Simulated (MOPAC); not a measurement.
**SnGeH5Cl (SMILES [Cl][SnH2][GeH3]): MNDO**

What is the vertical ionisation energy of SnGeH5Cl at MNDO? 

Program for the calculation: MOPAC 23.2.5.

**1. The molecule**

SnGeH5Cl: 8 atoms, total charge 0, spin state singlet. As SMILES, `[Cl][SnH2][GeH3]`. The shape was relaxed beforehand at MNDO.

Bond lengths: Cl1–Sn2 2.329 Å, Sn2–Ge3 2.629 Å, Sn2–H4 1.585 Å, Sn2–H5 1.585 Å, Ge3–H6 1.472 Å, Ge3–H7 1.473 Å, Ge3–H8 1.472 Å. Some angles: Cl1–Sn2–Ge3 107.2°, Cl1–Sn2–H4 99.9°, Cl1–Sn2–H5 99.9°, Ge3–Sn2–H4 122.2°, Ge3–Sn2–H5 122.2°, Sn2–Ge3–H6 106.6°, Sn2–Ge3–H7 103.2°, Sn2–Ge3–H8 106.6°, H4–Sn2–H5 101.2°, H6–Ge3–H7 112.8°.

**2. The harmonic vibrations at MNDO**

Input file mol.mop:

```
MNDO FORCE THERMO(298,398,100) THREADS=1 AUX(PRECISION=6)
ClGeH5Sn charge 0
[Cl][SnH2][GeH3]
Cl    -2.463029 +1     1.385549 +1    -0.083604 +1
Sn    -0.423785 +1     0.652119 +1    -0.936243 +1
Ge     0.714302 +1    -0.816287 +1     0.923368 +1
H     -0.908121 +1     0.039806 +1    -2.315533 +1
H      0.187828 +1     2.035080 +1    -1.410894 +1
H      0.908559 +1     0.059603 +1     2.090608 +1
H      1.984459 +1    -1.226336 +1     0.299124 +1
H     -0.190110 +1    -1.950291 +1     1.175277 +1
```

Run with:

```console
$ mopac mol.mop
```

mol.out:

```text
MOPAC v23.2.5
MNDO CALCULATION RESULTS
[...]
           Empirical Formula: H5 Cl Sn Ge  =     8 atoms
      MOLECULAR POINT GROUP   :   Cs
[...]
 DIPOLE           X         Y         Z       TOTAL
 POINT-CHG.     5.688     7.209    -0.000     9.183
 HYBRID        -1.253    -2.665     0.000     2.945
 SUM            4.435     4.544    -0.000     6.350
          GRADIENT NORM =   0.00539
[...]
          ZERO POINT ENERGY      24.457 KCAL/MOL
[...]
 FREQUENCY            37.02         Ge3 -- H 7         +33.2% (999.0%)      0.0%
[...]
 FREQUENCY            67.06         Sn2 -- Ge3         +30.2% (256.2%)      0.5%
[...]
 FREQUENCY          2096.76         Ge3 -- H 8         +50.0% ( 71.3%)     99.2%
[...]
 FREQUENCY          2125.53         Sn2 -- H 5         +50.0% ( 71.0%)     99.4%
[...]
 FREQUENCY          2128.05         Ge3 -- H 6         +35.4% ( 58.6%)     99.6%
[...]
 FREQUENCY          2141.22         Sn2 -- H 4         +49.4% ( 69.9%)     99.5%
[...]
   TEMP. (K)   PARTITION FUNCTION   H.O.F.    ENTHALPY  HEAT CAPACITY ENTROPY
                                   KCAL/MOL   CAL/MOLE    CAL/K/MOL  CAL/K/MOL
 298.00  VIB.     0.8573D+02                  2545.0282    15.9615    17.3859
         ROT.     0.4268D+06                   888.2803     2.9808    28.7432
         INT.     0.3659D+08                  3433.3085    18.9423    46.1291
         TRA.     0.3411D+28                  1480.4672     4.9680    42.2214
         TOT.                       -8.062    4913.7756    23.9103    88.3505
 298.00  VIB.     0.8573D+02                  2545.0282    15.9615    17.3859
         ROT.     0.4268D+06                   888.2803     2.9808    28.7432
[...]
           FORCE CONSTANT IN CARTESIAN COORDINATES (Millidynes/A)
    ATOM   CHEMICAL       X               Y               Z
   NUMBER   SYMBOL  FORCE CONSTANT  FORCE CONSTANT  FORCE CONSTANT
      1      Cl        2.731380        0.120179        0.125026
      2      Sn        3.257491        3.619897        3.533686
      3      Ge        4.067976        2.536646        4.364429
      4       H        0.331850        1.139944        1.708118
      5       H        0.331852        1.139951        1.708108
      6       H        0.557145        0.613093        1.897406
      7       H        2.578891        0.218838        0.259486
      8       H        0.557150        0.613098        1.897396
[...]
 * JOB ENDED NORMALLY *
[...]
```

It took 0.08 s on 1 thread of Arm Neoverse V1, shared host.

**3. The doublet cation: a single-point energy at MNDO**

Input file run.mop:

```
MNDO DOUBLET CHARGE=1 DISP 1SCF AUX(PRECISION=9) THREADS=1


Cl    -2.463029 +1     1.385549 +1    -0.083604 +1
Sn    -0.423785 +1     0.652119 +1    -0.936243 +1
Ge     0.714302 +1    -0.816287 +1     0.923368 +1
H     -0.908121 +1     0.039806 +1    -2.315533 +1
H      0.187828 +1     2.035080 +1    -1.410894 +1
H      0.908559 +1     0.059603 +1     2.090608 +1
H      1.984459 +1    -1.226336 +1     0.299124 +1
H     -0.190110 +1    -1.950291 +1     1.175277 +1
```

Run with:

```console
$ mopac run.mop
```

run.out:

```text
MOPAC v23.2.5
MNDO CALCULATION RESULTS
[...]
           Empirical Formula: H5 Cl Sn Ge  =     8 atoms
      MOLECULAR POINT GROUP   :   Cs
[...]
     SCF FIELD WAS ACHIEVED
[...]
                              SUM =        231.14155 KCAL/MOL = FINAL HEAT OF FORMATION
          TOTAL ENERGY            =       -590.76473 EV
          ELECTRONIC ENERGY       =      -1323.58407 EV
          CORE-CORE REPULSION     =        732.81934 EV
          COSMO AREA              =        143.26 SQUARE ANGSTROMS
          COSMO VOLUME            =        139.93 CUBIC ANGSTROMS
          IONIZATION POTENTIAL    =         16.530843 EV
          ALPHA SOMO LUMO (EV)    =        -16.531 -6.920
          BETA  SOMO LUMO (EV)    =        -16.611-10.081
          NO. OF ALPHA ELECTRONS  =         10
          NO. OF BETA  ELECTRONS  =          9
          MOLECULAR WEIGHT        =        231.7725         POINT GROUP:  Cs
[...]
                             CARTESIAN COORDINATES
   1   Cl       -2.463029000     1.385549000    -0.083604000
   2   Sn       -0.423785000     0.652119000    -0.936243000
   3   Ge        0.714302000    -0.816287000     0.923368000
   4    H       -0.908121000     0.039806000    -2.315533000
   5    H        0.187828000     2.035080000    -1.410894000
   6    H        0.908559000     0.059603000     2.090608000
   7    H        1.984459000    -1.226336000     0.299124000
   8    H       -0.190110000    -1.950291000     1.175277000
           Empirical Formula: H5 Cl Sn Ge  =     8 atoms
      MOLECULAR POINT GROUP   :   Cs
[...]
              NET ATOMIC CHARGES AND DIPOLE CONTRIBUTIONS
  ATOM NO.   TYPE          CHARGE      No. of ELECS.   s-Pop       p-Pop
    1         Cl           0.038782        6.9612     1.98673     4.97449
    2         Sn           0.119536        3.8805     1.66153     2.21894
    3         Ge           1.834363        2.1656     0.93866     1.22697
    4          H          -0.009023        1.0090     1.00902
    5          H          -0.007520        1.0075     1.00752
    6          H          -0.326875        1.3269     1.32688
    7          H          -0.322417        1.3224     1.32242
    8          H          -0.326845        1.3268     1.32684
 DIPOLE           X         Y         Z       TOTAL
 POINT-CHG.     3.159    -3.140     3.122     5.439
 HYBRID        -1.211     1.363    -1.547     2.391
 SUM            1.948    -1.777     1.574     3.071
[...]
                    (S**2)  =    0.759233
[...]
 * JOB ENDED NORMALLY *
[...]
```

It took 0.04 s on 1 thread of Arm Neoverse V1, shared host.

**4. Results**

At MNDO:

| quantity | value |
| --- | --- |
| run 2, MNDO: heat of formation | -8.1 kcal/mol |
| run 2, MNDO: lowest harmonic wavenumber | 37 cm⁻¹ |
| run 2, MNDO: highest harmonic wavenumber | 2141 cm⁻¹ |
| run 2, MNDO: zero-point energy | 102.3 kJ/mol |
| doublet cation: total energy | -21.71020 Eh |
| doublet cation: HOMO energy (over α and β) | -16.53 eV |
| doublet cation: heat of formation | 231.1 kcal/mol |
| doublet cation: ⟨S²⟩ | 0.759 |
| vertical ionisation energy (to the doublet cation) | 10.373 eV |

In words: The vertical ionisation energy comes to 10.37 eV (239 kcal/mol). All 18 modes (run 2, MNDO) are real, so the shape is a minimum at this level.
